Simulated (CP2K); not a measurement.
**GaCNCl2 (SMILES N#[C][Ga]([Cl])[Cl]) at BLYP-D3(BJ)/DZVP-MOLOPT-SR-GTH (core potential)**

Aim: the energy change on altering one bond length of GaCNCl2 at BLYP-D3(BJ)/DZVP-MOLOPT-SR-GTH (core potential), from 2 runs. 

Program for the calculation: CP2K 2026.2.

1 further run of the same task is left out (set aside as unsound or not needed).

## Step 1: The structure to begin with

GaCNCl2: 5 atoms, total charge 0, spin state singlet. SMILES: `N#[C][Ga]([Cl])[Cl]`. The shape is that of a PBE0-D4/def2-TZVP optimisation.

Bond lengths: N1–C2 1.152 Å, C2–Ga3 1.918 Å, Ga3–Cl4 2.106 Å, Ga3–Cl5 2.106 Å. Angles: N1–C2–Ga3 180.0°, C2–Ga3–Cl4 119.8°, C2–Ga3–Cl5 119.8°, Cl4–Ga3–Cl5 120.5°.

## Step 2: A single-point energy at BLYP-D3(BJ)/DZVP-MOLOPT-SR-GTH (core potential)

The input, gas.inp:

```
&FORCE_EVAL
  METHOD QS
  &DFT
    BASIS_SET_FILE_NAME BASIS_MOLOPT
    POTENTIAL_FILE_NAME GTH_POTENTIALS
    CHARGE 0
    MULTIPLICITY 1
    &QS
      METHOD GPW
      EPS_DEFAULT 1.0E-10
    &END QS
    # real-space grids
    &MGRID
      CUTOFF 400
      REL_CUTOFF 50
      NGRIDS 4
    &END MGRID
    # cluster boundary conditions
    &POISSON
      PERIODIC NONE
      POISSON_SOLVER MULTIPOLE
    &END POISSON
    &SCF
      SCF_GUESS ATOMIC
      EPS_SCF 1.0E-06
      MAX_SCF 30
      &OT ON
        MINIMIZER DIIS
        PRECONDITIONER FULL_ALL
      &END OT
      &OUTER_SCF
        EPS_SCF 1.0E-06
        MAX_SCF 10
      &END OUTER_SCF
    &END SCF
    &XC
      &XC_FUNCTIONAL BLYP
      &END XC_FUNCTIONAL
      &VDW_POTENTIAL
        POTENTIAL_TYPE PAIR_POTENTIAL
        &PAIR_POTENTIAL
          TYPE DFTD3(BJ)
          PARAMETER_FILE_NAME dftd3.dat
          REFERENCE_FUNCTIONAL BLYP
          R_CUTOFF 15
        &END PAIR_POTENTIAL
      &END VDW_POTENTIAL
    &END XC
    # extra output
    &PRINT
      &MOMENTS
        PERIODIC F
        REFERENCE COM
        MAX_MOMENT 1
      &END MOMENTS
      &MO_CUBES
        NLUMO 1
        NHOMO -1
        WRITE_CUBE F
      &END MO_CUBES
      &HIRSHFELD OFF
      &END HIRSHFELD
    &END PRINT
  &END DFT
  &SUBSYS
    &CELL
      ABC [angstrom] 9.6 10.5 10.6
      PERIODIC NONE
    &END CELL
    &COORD
      N      6.122550     3.492450     7.078600
      C      5.706450     4.095550     6.189800
      Ga     5.013550     5.099250     4.708900
      Cl     3.477450     4.284350     3.521400
      Cl     5.794650     7.007550     4.282800
    &END COORD
    &KIND N
      BASIS_SET DZVP-MOLOPT-SR-GTH-q5
      POTENTIAL GTH-BLYP-q5
    &END KIND
    &KIND C
      BASIS_SET DZVP-MOLOPT-SR-GTH-q4
      POTENTIAL GTH-BLYP-q4
    &END KIND
    &KIND Ga
      BASIS_SET DZVP-MOLOPT-SR-GTH-q13
      POTENTIAL GTH-BLYP-q13
    &END KIND
    &KIND Cl
      BASIS_SET DZVP-MOLOPT-SR-GTH-q7
      POTENTIAL GTH-BLYP-q7
    &END KIND
  &END SUBSYS
&END FORCE_EVAL
&GLOBAL
  PROJECT gas
  RUN_TYPE ENERGY
  PRINT_LEVEL MEDIUM
&END GLOBAL
```

On the command line:

```sh
$ OMP_NUM_THREADS=1 cp2k.psmp -i gas.inp > gas.out 2>&1
```

The program printed, shortened:

```text
CP2K| version string:                                       CP2K version 2026.2
[...]
 GLOBAL| Method name                                                        CP2K
[...]
 GLOBAL| Run type                                                         ENERGY
[...]
 DFT| Spin restricted Kohn-Sham (RKS) calculation                            RKS
 DFT| Multiplicity                                                             1
[...]
 DFT| Charge                                                                   0
[...]
 FUNCTIONAL| BECKE88:
 FUNCTIONAL| LYP:
[...]
 QS| Method:                                                                 GPW
[...]
 QS| Density cutoff [a.u.]:                                                200.0
[...]
 QS| Relative density cutoff [a.u.]:                                        25.0
[...]
                             - Atoms:                                          5
[...]
                             - Spherical basis functions:                     77
[...]
 Number of electrons:                                                         36
[...]
     1 OT DIIS     0.15E+00    0.7     0.22641461      -117.1330273347 -1.17E+02
[...]
     6 OT DIIS     0.15E+00    0.8     0.00000029      -119.9269727761 -1.52E-10
  *** SCF run converged in     6 steps ***
[...]
  Overlap energy of the core charge distribution:               0.00000728360645
  Self energy of the core charge distribution:               -203.00384701818527
  Core Hamiltonian energy:                                     56.13246410989262
  Hartree energy:                                              47.00455593308495
  Exchange-correlation energy:                                -20.04849620463514
  Dispersion energy:                                           -0.01165687989819
  Total energy:                                              -119.92697277613459
[...]
                     Mulliken Population Analysis
 #  Atom  Element  Kind  Atomic population                           Net charge
       1     N        1          5.360573                             -0.360573
       2     C        2          3.671124                              0.328876
       3     Ga       3         12.772320                              0.227680
       4     Cl       4          7.095296                             -0.095296
       5     Cl       4          7.100687                             -0.100687
 # Total charge                             36.000000                 -0.000000
[...]
  Dipole moment [Debye]
    X= -0.7858344E+00 Y=  0.1126775E+01 Z= -0.1607652E+01  Total=      2.1146398
[...]
 HOMO - LUMO gap [eV] :    4.875725
 ENERGY| Total FORCE_EVAL ( QS ) energy [hartree]           -119.926972776134591
[...]
```

Wall time 30 s (1 thread of Arm Neoverse V2, shared host); peak memory 0.83 GiB.

## Step 3: The distorted shape

The input, qs.inp:

```
&FORCE_EVAL
 METHOD QUICKSTEP
 &DFT
  BASIS_SET_FILE_NAME BASIS_MOLOPT
  POTENTIAL_FILE_NAME GTH_POTENTIALS
  CHARGE 0
  MULTIPLICITY 1
  &QS
   METHOD GPW
   EPS_DEFAULT 1.0E-10
  &END QS
  &MGRID
   CUTOFF 400
   REL_CUTOFF 50
   NGRIDS 4
  &END MGRID
  ! cluster boundary conditions
  &POISSON
   PERIODIC NONE
   POISSON_SOLVER MULTIPOLE
  &END POISSON
  &SCF
   SCF_GUESS ATOMIC
   EPS_SCF 1.0E-06
   MAX_SCF 50
   &OT ON
    MINIMIZER DIIS
    PRECONDITIONER FULL_ALL
   &END OT
   &OUTER_SCF
    EPS_SCF 1.0E-06
    MAX_SCF 5
   &END OUTER_SCF
  &END SCF
  &XC
   &XC_FUNCTIONAL BLYP
   &END XC_FUNCTIONAL
   &VDW_POTENTIAL
    POTENTIAL_TYPE PAIR_POTENTIAL
    &PAIR_POTENTIAL
     TYPE DFTD3(BJ)
     PARAMETER_FILE_NAME dftd3.dat
     REFERENCE_FUNCTIONAL BLYP
     R_CUTOFF 15
    &END PAIR_POTENTIAL
   &END VDW_POTENTIAL
  &END XC
  ! extra output
  &PRINT
   &MOMENTS
    PERIODIC F
    REFERENCE COM
    MAX_MOMENT 1
   &END MOMENTS
   &MO_CUBES
    NLUMO 1
    NHOMO -1
    WRITE_CUBE F
   &END MO_CUBES
   &HIRSHFELD OFF
   &END HIRSHFELD
  &END PRINT
 &END DFT
 ! structure
 &SUBSYS
  ! vacuum box
  &CELL
   ABC [angstrom] 9.9 10.8 11
   PERIODIC NONE
  &END CELL
  &COORD
   N      6.376479     3.491904     7.500722
   C      5.960379     4.095004     6.611922
   Ga     5.059621     5.399797     4.686778
   Cl     3.523521     4.584896     3.499278
   Cl     5.840721     7.308096     4.260678
  &END COORD
  &KIND N
   BASIS_SET DZVP-MOLOPT-SR-GTH-q5
   POTENTIAL GTH-BLYP-q5
  &END KIND
  &KIND C
   BASIS_SET DZVP-MOLOPT-SR-GTH-q4
   POTENTIAL GTH-BLYP-q4
  &END KIND
  &KIND Ga
   BASIS_SET DZVP-MOLOPT-SR-GTH-q13
   POTENTIAL GTH-BLYP-q13
  &END KIND
  &KIND Cl
   BASIS_SET DZVP-MOLOPT-SR-GTH-q7
   POTENTIAL GTH-BLYP-q7
  &END KIND
 &END SUBSYS
&END FORCE_EVAL

&GLOBAL
 PROJECT_NAME qs
 RUN_TYPE ENERGY
 PRINT_LEVEL MEDIUM
&END GLOBAL
```

On the command line:

```sh
$ OMP_NUM_THREADS=1 cp2k.psmp qs.inp > qs.out
```

The program printed, shortened:

```text
CP2K| version string:                                       CP2K version 2026.2
[...]
 GLOBAL| Method name                                                        CP2K
[...]
 GLOBAL| Run type                                                         ENERGY
[...]
 DFT| Spin restricted Kohn-Sham (RKS) calculation                            RKS
 DFT| Multiplicity                                                             1
[...]
 DFT| Charge                                                                   0
[...]
 FUNCTIONAL| BECKE88:
 FUNCTIONAL| LYP:
[...]
 QS| Method:                                                                 GPW
[...]
 QS| Density cutoff [a.u.]:                                                200.0
[...]
 QS| Relative density cutoff [a.u.]:                                        25.0
[...]
                             - Atoms:                                          5
[...]
                             - Spherical basis functions:                     77
[...]
 Number of electrons:                                                         36
[...]
     1 OT DIIS     0.15E+00    1.1     0.24334492      -117.1720986017 -1.17E+02
[...]
     5 OT DIIS     0.15E+00    1.3     0.00000035      -119.8916995497 -4.89E-11
  *** SCF run converged in     5 steps ***
[...]
  Overlap energy of the core charge distribution:               0.00000726741203
  Self energy of the core charge distribution:               -203.00384701818527
  Core Hamiltonian energy:                                     55.93815547856639
  Hartree energy:                                              47.16957694840798
  Exchange-correlation energy:                                -19.98448499358104
  Dispersion energy:                                           -0.01110723236309
  Total energy:                                              -119.89169954974300
[...]
  Dipole moment [Debye]
    X= -0.1565706E+01 Y=  0.2279103E+01 Z= -0.3358769E+01  Total=      4.3505264
[...]
 HOMO - LUMO gap [eV] :    3.485002
 ENERGY| Total FORCE_EVAL ( QS ) energy [hartree]           -119.891699549742995
[...]
```

Wall time 69 s (1 thread of Arm Neoverse V2, shared host); peak memory 0.91 GiB.

## Step 4: What came out

At BLYP-D3(BJ)/DZVP-MOLOPT-SR-GTH (core potential):

| quantity | value |
| --- | --- |
| first shape: total energy | -119.92697 Eh |
| first shape: dipole moment | 2.11 D |
| first shape: HOMO energy | -8.13 eV |
| first shape: LUMO energy | -3.25 eV |
| first shape: HOMO–LUMO gap | 4.88 eV |
| first shape: dispersion energy | -30.61 kJ/mol |
| distorted shape: total energy | -119.89170 Eh |
| distorted shape: dipole moment | 4.35 D |
| distorted shape: HOMO energy | -7.88 eV |
| distorted shape: LUMO energy | -4.40 eV |
| distorted shape: HOMO–LUMO gap | 3.49 eV |
| distorted shape: dispersion energy | -29.16 kJ/mol |
| energy change with the C2–Ga3 bond stretched from 1.918 to 2.494 Å | 0.960 eV |

With the C2–Ga3 bond stretched from 1.918 to 2.494 Å the energy rises by 0.96 eV (22.1 kcal/mol). The first shape isn't relaxed at this level, so the change isn't measured from a minimum.
